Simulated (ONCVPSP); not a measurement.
# Chlorine: generating and testing an ONCV potential

Aim: build the potential from the settings below, then test how well it stands in for the atom: other configurations, scattering, ghost states and the plane-wave cutoff that it needs.

Program: ONCVPSP 4.0.1. Reference atom: PBE, scalar-relativistic, spherical and spin-unpolarised. All values are calculated.

## Step 1: Starting point

The settings as typed:

* element: chlorine (Cl, Z = 17)
* type: optimised norm-conserving Vanderbilt (ONCV)
* frozen core: [Ne]
* valence charge: 7
* reference configuration: 3s2 3p5
* partial waves: 3s: rc 1.20 bohr, ncon 4, nbas 9, qcut 5 1/bohr, 2 projectors, debl 0.5 Ha; 3p: rc 1.05 bohr, ncon 4, nbas 7, qcut 6.5 1/bohr, 3 projectors, debl 3.2 Ha; d scattering state at 0.25 Ha: rc 1.00 bohr, ncon 4, nbas 9, qcut 8.5 1/bohr, 2 projectors, debl 0.4 Ha
* local potential: polynomial inside 0.85 bohr (lpopt 5, dvloc0 6 Ha)
* core correction: not asked for

An earlier all-electron run gives the scale for the radii.

All-electron outer shells of the reference configuration (PBE, scalar-relativistic, ld1.x):

```tsv
shell	level (eV)	outermost node (bohr)	outermost maximum (bohr)
2s	-252.70	0.12	0.36
2p	-191.63	–	0.30
3s	-20.69	0.55	1.29
3p	-8.59	0.53	1.43
```

## Step 2: Generating the potential

Contents of Cl.dat:

```
# ATOM AND REFERENCE CONFIGURATION
# atsym  z   nc   nv     iexc    psfile
  Cl 17.00    3    2        4      upf
#
#   n    l    f
    1    0    2.00
    2    0    2.00
    2    1    6.00
    3    0    2.00
    3    1    5.00
#
# PSEUDOPOTENTIAL AND OPTIMIZATION
# lmax
    2
#
#   l,   rc,      ep,       ncon, nbas, qcut
    0    1.20    0.00    4    9    5.00
    1    1.05    0.00    4    7    6.50
    2    1.00    0.25    4    9    8.50
#
# LOCAL POTENTIAL
# lloc, lpopt,  rc(5),   dvloc0
    4    5    0.85    6.00
#
# VANDERBILT-KLEINMAN-BYLANDER PROJECTORs
# l, nproj, debl
    0    2    0.50
    1    3    3.20
    2    2    0.40
#
# MODEL CORE CHARGE
# icmod, fcfact, rcfact
    0    0.00    0.00
#
# LOG DERIVATIVE ANALYSIS
# epsh1, epsh2, depsh
   -2.00    5.00    0.02
#
# OUTPUT GRID
# rlmax, drl
    6.00    0.01
#
# TEST CONFIGURATIONS
# ncnf
    4
# nvcnf
#   n    l    f
    2
    3    0    2.00
    3    1    4.00
#
    2
    3    0    2.00
    3    1    3.00
#
    2
    3    0    2.00
    3    1    2.00
#
    2
    3    0    2.00
    3    1    1.00
#
```

The run is started by

```sh
$ oncvpsp.x < Cl.dat > Cl.out
```

What the program wrote to Cl.out (without the consistency checks and plot data):

```text
ONCVPSP  (Optimized Norm-Conservinng Vanderbilt PSeudopotential)
scalar-relativistic version 4.0.1

#   n    l    f        energy (Ha)
    1    0    2.00    -1.0110868E+02
    2    0    2.00    -9.2864454E+00
    2    1    6.00    -7.0422518E+00
    3    0    2.00    -7.6041725E-01
    3    1    5.00    -3.1586689E-01

Reference configufation results
  iterations    23
  all-electron total energy (Ha)   -4.61433302D+02

Begin loop to  construct optimized pseudo wave functions
and semi-local pseudopoentials for all angular momenta

WARNING wellstate: negative energy specified for n= 4 l=  0
WARNING scattering state with energy  0.25000000
WARNING will be used for the first projector

   Wellstate for l =  0  n =  4
     eigenvalue =   0.2500
     asymptotic potential =   0.7500
     half-point radius =  5.0646

Calculating optimized projector #   1

 for l=   0

    Fraction of norm inside rc  0.302866
    Optimizing pswf for qcut=   4.98 a_B^-1,  ecut=  12.41 Ha
    Residual kinetic energy error=  4.39D-03 Ha

    Energy error per electron        Cutoff
         Ha          eV             Ha
         0.01000     0.27211       10.65
         0.00100     0.02721       25.76
         0.00010     0.00272      128.62
         0.00001     0.00027      161.89

Calculating optimized projector #   2

 for l=   0

    Fraction of norm inside rc  0.060668
    Optimizing pswf for qcut=   4.98 a_B^-1,  ecut=  12.41 Ha
    Residual kinetic energy error=  1.77D-03 Ha

    Energy error per electron        Cutoff
         Ha          eV             Ha
         0.01000     0.27211        8.30
         0.00100     0.02721       14.87
         0.00010     0.00272      134.52
         0.00001     0.00027      213.92

   Wellstate for l =  1  n =  5
     eigenvalue =   2.8841
     asymptotic potential =   3.3841
     half-point radius =  3.1058

   Wellstate for l =  1  n =  6
     eigenvalue =   6.0841
     asymptotic potential =   6.5841
     half-point radius =  2.8364

Calculating optimized projector #   1

 for l=   1

    Fraction of norm inside rc  0.131654
    Optimizing pswf for qcut=   6.52 a_B^-1,  ecut=  21.25 Ha
    Residual kinetic energy error=  4.64D-03 Ha

    Energy error per electron        Cutoff
         Ha          eV             Ha
         0.01000     0.27211        5.92
         0.00100     0.02721      106.11
         0.00010     0.00272      134.57
         0.00001     0.00027      189.84

Calculating optimized projector #   2

 for l=   1

    Fraction of norm inside rc  0.070512
    Optimizing pswf for qcut=   6.52 a_B^-1,  ecut=  21.25 Ha
    Residual kinetic energy error=  5.19D-02 Ha

    Energy error per electron        Cutoff
         Ha          eV             Ha
         0.01000     0.27211       59.66
         0.00100     0.02721      167.17
         0.00010     0.00272      193.39
         0.00001     0.00027      260.32

Calculating optimized projector #   3

 for l=   1

    Fraction of norm inside rc  0.055340
    Optimizing pswf for qcut=   6.52 a_B^-1,  ecut=  21.25 Ha
    Residual kinetic energy error=  7.90D-02 Ha

    Energy error per electron        Cutoff
         Ha          eV             Ha
         0.01000     0.27211       85.74
         0.00100     0.02721      222.58
         0.00010     0.00272      260.03
         0.00001     0.00027      387.19

   Wellstate for l =  2  n =  3
     eigenvalue =   0.2500
     asymptotic potential =   0.7500
     half-point radius =  5.7200

   Wellstate for l =  2  n =  4
     eigenvalue =   0.6500
     asymptotic potential =   1.1500
     half-point radius =  5.8544

Calculating optimized projector #   1

 for l=   2

    Fraction of norm inside rc  0.041103
    Optimizing pswf for qcut=   8.51 a_B^-1,  ecut=  36.18 Ha
    Residual kinetic energy error=  7.93D-04 Ha

    Energy error per electron        Cutoff
         Ha          eV             Ha
         0.01000     0.27211       20.70
         0.00100     0.02721       34.74
         0.00010     0.00272      171.42
         0.00001     0.00027      299.77

Calculating optimized projector #   2

 for l=   2

    Fraction of norm inside rc  0.053484
    Optimizing pswf for qcut=   8.51 a_B^-1,  ecut=  36.18 Ha
    Residual kinetic energy error=  1.12D-03 Ha

    Energy error per electron        Cutoff
         Ha          eV             Ha
         0.01000     0.27211       23.42
         0.00100     0.02721       36.83
         0.00010     0.00272      136.23
         0.00001     0.00027      376.70

Construct Vanderbilt / Kleinmman-Bylander projectors

B matrix Hermiticity error, ll=   0
   1   2    4.7780E-05

  Orthonormal projector coefficients  1.9719E+01  4.9547E+00

B matrix Hermiticity error, ll=   1
   1   2   -1.5756E-04
   1   3    3.2730E-04
   2   3    1.4457E-04

  Orthonormal projector coefficients -8.0262E+01  3.1570E+01  3.6560E+00

B matrix Hermiticity error, ll=   2
   1   2    4.8747E-06

  Orthonormal projector coefficients -2.0619E+02 -3.7552E+00

Pseudoatom total energy  -14.923561

Diagnostic tests using Vanderbilt-Kleinman-Bylander pseudopotentials
  1 or more projectors used as specified by nproj input data

   l    rcore       rmatch      e in        delta e   norm test  slope test

   0   1.2020897   1.2385877  -0.7604173  -0.0000067   1.0000482   0.9999613
   0   1.2020897   1.2385877   0.2500000   0.0000112   1.0001861   1.0001861

   1   1.0538560   1.0858534  -0.3158669   0.0000152   1.0000533   1.0000390
   1   1.0538560   1.0858534   2.8841331   0.0000728   1.0003027   1.0003027
   1   1.0538560   1.0858534   6.0841331   0.0000296   1.0004338   1.0004338

   2   1.0046099   1.0351120   0.2500000   0.0000486   1.0001182   1.0001182
   2   1.0046099   1.0351120   0.6500000   0.0000532   1.0001315   1.0001315

 Testing for bound ghosts
   n   l    E NL Schr. Eq   E Basis Diag.   E Cutoff

   1   0       -0.760424       -0.744057    239.90

       1                       -6.556760    269.88  WARNING - GHOST(-)
   2   1       -0.315852       -0.215093    269.88

 Testing for highly-localized positive-energy ghosts
       l    <radius>/rc     E Basis Diag.   E Cutoff

       0        0.518999        4.851037    239.90  WARNING - GHOST(+)

       1        0.756851       59.970678    269.88  WARNING - GHOST(+)

       1        0.979574      127.058563    269.88  WARNING - GHOST(+)

       2        0.494311       80.962903    436.68  WARNING - GHOST(+)

       2        0.846168      139.380912    436.68  WARNING - GHOST(+)

Test configuration 0

   n   l     f        eae           eps        diff
   1   0  2.0000 -101.10868280
   2   0  2.0000   -9.28644538
   2   1  6.0000   -7.04225176
   3   0  2.0000   -0.76041725   -0.76042392   -6.67D-06
   3   1  5.0000   -0.31586689   -0.31585165    1.52D-05

    Total energies and differences
      AE_ref= -4.61433302D+02  AE_tst= -4.61433302D+02  dif=  0.00D+00
      PS_ref= -1.49235608D+01  PS_tst= -1.49235608D+01  dif= -1.60D-14
      PSP excitation error=  1.60D-14

Test configuration 1

   n   l     f        eae           eps        diff
   1   0  2.0000 -101.58997250
   2   0  2.0000   -9.75782389
   2   1  6.0000   -7.51474620
   3   0  2.0000   -1.17943899   -1.17934341    9.56D-05
   3   1  4.0000   -0.71388463   -0.71377882    1.06D-04

    Total energies and differences
      AE_ref= -4.61433302D+02  AE_tst= -4.60923400D+02  dif=  5.10D-01
      PS_ref= -1.49235608D+01  PS_tst= -1.44136577D+01  dif=  5.10D-01
      PSP excitation error= -2.93D-07

Test configuration 2

   n   l     f        eae           eps        diff
   1   0  2.0000 -102.16287788
   2   0  2.0000  -10.31132582
   2   1  6.0000   -8.07035097
   3   0  2.0000   -1.65066312   -1.65010489    5.58D-04
   3   1  3.0000   -1.16439521   -1.16383091    5.64D-04

    Total energies and differences
      AE_ref= -4.61433302D+02  AE_tst= -4.59988241D+02  dif=  1.45D+00
      PS_ref= -1.49235608D+01  PS_tst= -1.34787165D+01  dif=  1.44D+00
      PSP excitation error=  2.17D-04

Test configuration 3

   n   l     f        eae           eps        diff
   1   0  2.0000 -102.81896836
   2   0  2.0000  -10.93703232
   2   1  6.0000   -8.69929363
   3   0  2.0000   -2.16371979   -2.16194862    1.77D-03
   3   1  2.0000   -1.65791535   -1.65609320    1.82D-03

    Total energies and differences
      AE_ref= -4.61433302D+02  AE_tst= -4.58580469D+02  dif=  2.85D+00
      PS_ref= -1.49235608D+01  PS_tst= -1.20719485D+01  dif=  2.85D+00
      PSP excitation error=  1.22D-03

Test configuration 4

   n   l     f        eae           eps        diff
   1   0  2.0000 -103.55345251
   2   0  2.0000  -11.62888412
   2   1  6.0000   -9.39564964
   3   0  2.0000   -2.71129017   -2.70692579    4.36D-03
   3   1  1.0000   -2.18760453   -2.18301409    4.59D-03

    Total energies and differences
      AE_ref= -4.61433302D+02  AE_tst= -4.56660580D+02  dif=  4.77D+00
      PS_ref= -1.49235608D+01  PS_tst= -1.01549673D+01  dif=  4.77D+00
      PSP excitation error=  4.13D-03
```

It took 3.2 s on 1 thread, shared host.

The projector energies used in the s channel were -0.760, 0.250 Ha; the program set a typed value aside.

All-electron and pseudo partial waves u(r) = r·R(r), from the program's wave files:

| r (bohr) | 3s AE | 3s PS | 3p AE | 3p PS |
| --- | --- | --- | --- | --- |
| 0.060 | 0.2211 | 0.0187 | -0.0966 | 0.0051 |
| 0.120 | 0.0029 | 0.0396 | -0.2369 | 0.0193 |
| 0.180 | -0.2386 | 0.0639 | -0.3296 | 0.0402 |
| 0.240 | -0.3893 | 0.0922 | -0.3601 | 0.0659 |
| 0.300 | -0.4358 | 0.1246 | -0.3366 | 0.0965 |
| 0.360 | -0.3995 | 0.1618 | -0.2746 | 0.1334 |
| 0.420 | -0.3060 | 0.2050 | -0.1876 | 0.1775 |
| 0.480 | -0.1786 | 0.2548 | -0.0870 | 0.2277 |
| 0.540 | -0.0355 | 0.3106 | 0.0188 | 0.2802 |
| 0.600 | 0.1103 | 0.3705 | 0.1239 | 0.3306 |
| 0.660 | 0.2503 | 0.4326 | 0.2243 | 0.3760 |
| 0.720 | 0.3789 | 0.4958 | 0.3174 | 0.4172 |
| 0.780 | 0.4931 | 0.5598 | 0.4017 | 0.4580 |
| 0.840 | 0.5917 | 0.6242 | 0.4768 | 0.5021 |
| 0.900 | 0.6747 | 0.6873 | 0.5427 | 0.5505 |
| 0.960 | 0.7425 | 0.7458 | 0.5993 | 0.6005 |
| 1.020 | 0.7956 | 0.7960 | 0.6469 | 0.6469 |
| 1.080 | 0.8353 | 0.8352 | 0.6859 | 0.6859 |
| 1.140 | 0.8627 | 0.8627 | 0.7170 | 0.7170 |
| 1.200 | 0.8793 | 0.8793 | 0.7407 | 0.7407 |
| 1.260 | 0.8865 | 0.8864 | 0.7578 | 0.7578 |
| 1.320 | 0.8856 | 0.8855 | 0.7690 | 0.7690 |
| 1.380 | 0.8778 | 0.8778 | 0.7750 | 0.7750 |
| 1.440 | 0.8643 | 0.8643 | 0.7764 | 0.7764 |
| 1.500 | 0.8462 | 0.8462 | 0.7739 | 0.7738 |
| 1.560 | 0.8243 | 0.8243 | 0.7679 | 0.7678 |

## Step 3: The configuration tests of the same run

Energies count from the reference configuration 3s2 3p5; the error is all-electron less pseudo.

| valence configuration | charge | ΔE all-electron (eV) | error AE − PS (meV) |
| --- | --- | --- | --- |
| 3s2 3p4 | +1 | 13.875 | 0.0 |
| 3s2 3p3 | +2 | 39.322 | +5.9 |
| 3s2 3p2 | +3 | 77.630 | +33 |
| 3s2 3p1 | +4 | 129.872 | +112 |

## Step 4: Logarithmic derivatives

Taken from the files of the generation run. The phase is arctan(r·R′/R) of the radial function R, unwrapped, with energies in Ha. A pole is an energy at which the radial function vanishes at the test radius. The pseudo phase is shifted by a multiple of π to meet the all-electron one at the reference energy. Levels narrower than the energy grid can be missing from the poles. The last column is the largest difference on the grid between −0.5 and +0.5 Ha.

```tsv
channel	radius (bohr)	reference (Ha)	poles AE	poles PS	window around the reference with phases within 0.05 rad (Ha)	largest difference near zero (rad)
s	1.22	-0.76	4.69	4.04	below 4.2	0.000
p	1.07	-0.32	none	none	the whole range	0.000
d	1.02	0.25	none	none	the whole range	0.000
```

Phases (rad) along the scan:

| E (Ha) | d AE | d PS | s AE | s PS |
| --- | --- | --- | --- | --- |
| -1.98 | 0.825 | 0.825 | 0.243 | 0.242 |
| -1.62 | 0.745 | 0.745 | -0.030 | -0.030 |
| -1.26 | 0.647 | 0.647 | -0.319 | -0.319 |
| -0.90 | 0.526 | 0.526 | -0.581 | -0.581 |
| -0.54 | 0.374 | 0.374 | -0.792 | -0.792 |
| -0.18 | 0.192 | 0.192 | -0.954 | -0.954 |
| 0.18 | -0.019 | -0.019 | -1.076 | -1.076 |
| 0.54 | -0.244 | -0.244 | -1.169 | -1.169 |
| 0.90 | -0.462 | -0.462 | -1.242 | -1.242 |
| 1.26 | -0.656 | -0.656 | -1.301 | -1.301 |
| 1.62 | -0.819 | -0.819 | -1.349 | -1.349 |
| 1.98 | -0.951 | -0.951 | -1.389 | -1.390 |
| 2.34 | -1.058 | -1.058 | -1.423 | -1.425 |
| 2.70 | -1.144 | -1.145 | -1.452 | -1.456 |
| 3.06 | -1.216 | -1.216 | -1.478 | -1.485 |
| 3.42 | -1.275 | -1.275 | -1.502 | -1.513 |
| 3.78 | -1.325 | -1.325 | -1.523 | -1.544 |
| 4.14 | -1.368 | -1.368 | -1.543 | -1.584 |
| 4.50 | -1.405 | -1.406 | -1.561 | -1.676 |
| 4.86 | -1.438 | -1.439 | -1.579 | -4.008 |

## Step 5: Plane-wave cutoff and ghosts

Read off the output, the cutoffs (Ha) at which the residual kinetic energy of the hardest occupied pseudo-wave falls to 1 and 0.1 mHa per electron: 106 Ha and 135 Ha.

The program's own ghost test: GHOST(-) flagged for p at -178.4 eV; GHOST(+) flagged for s at 132.0 eV, p at 1631.9 eV, p at 3457.4 eV, d at 2203.1 eV, d at 3792.7 eV.

Cutoff (Ha) at which the first wave of each channel reaches a given error (Ha per electron):

| error | s | p | d |
| --- | --- | --- | --- |
| 1.0e-02 | 10.6 | 5.9 | 20.7 |
| 3.2e-03 | 13.5 | 33.2 | 27.9 |
| 1.0e-03 | 25.8 | 106.1 | 34.7 |
| 3.2e-04 | 54.7 | 123.4 | 57.8 |
| 1.0e-04 | 128.6 | 134.6 | 171.4 |
| 3.2e-05 | 149.6 | 148.2 | 274.4 |
| 1.0e-05 | 161.9 | 189.8 | 299.8 |

## Step 6: What came out

```
                                                quantity                                                             value
  cutoffs for 1 and 0.1 mHa per electron, occupied waves                                                 106 Ha and 135 Ha
                                            bound ghosts                                                   p at -178.42 eV
                                          GHOST(+) flags  s at 132 eV, p at 1632 eV, p at 3457 eV, d at 2203 eV and 1 more
                            largest test error (AE − PS)                                             +112 meV, for 3s2 3p1
largest phase difference near zero energy, channels read                                                         0.000 rad
                 projector energies reset by the program                                               s: -0.760, 0.250 Ha
```

**Reading.** It has a bound ghost (p), a state that the atom doesn't have, and that rules the file out. By total energies transferability is fair for so large an energy: the largest error is 112 meV on 129.9 eV, for 3s2 3p1. That test lies far up in energy; among those under 40 eV, nearer to bonding, the largest error is 5.9 meV. The potential is very hard: the looser tolerance needs 106 Ha. At the looser tolerance the 3p wave is the slowest; 3s needs 26 Ha. Near zero energy the phases of the channels with partial waves agree within 0.001 rad. The program also flags highly localised states, GHOST(+) (s, p, d). These are tests on the free atom; a crystal test is still owed.
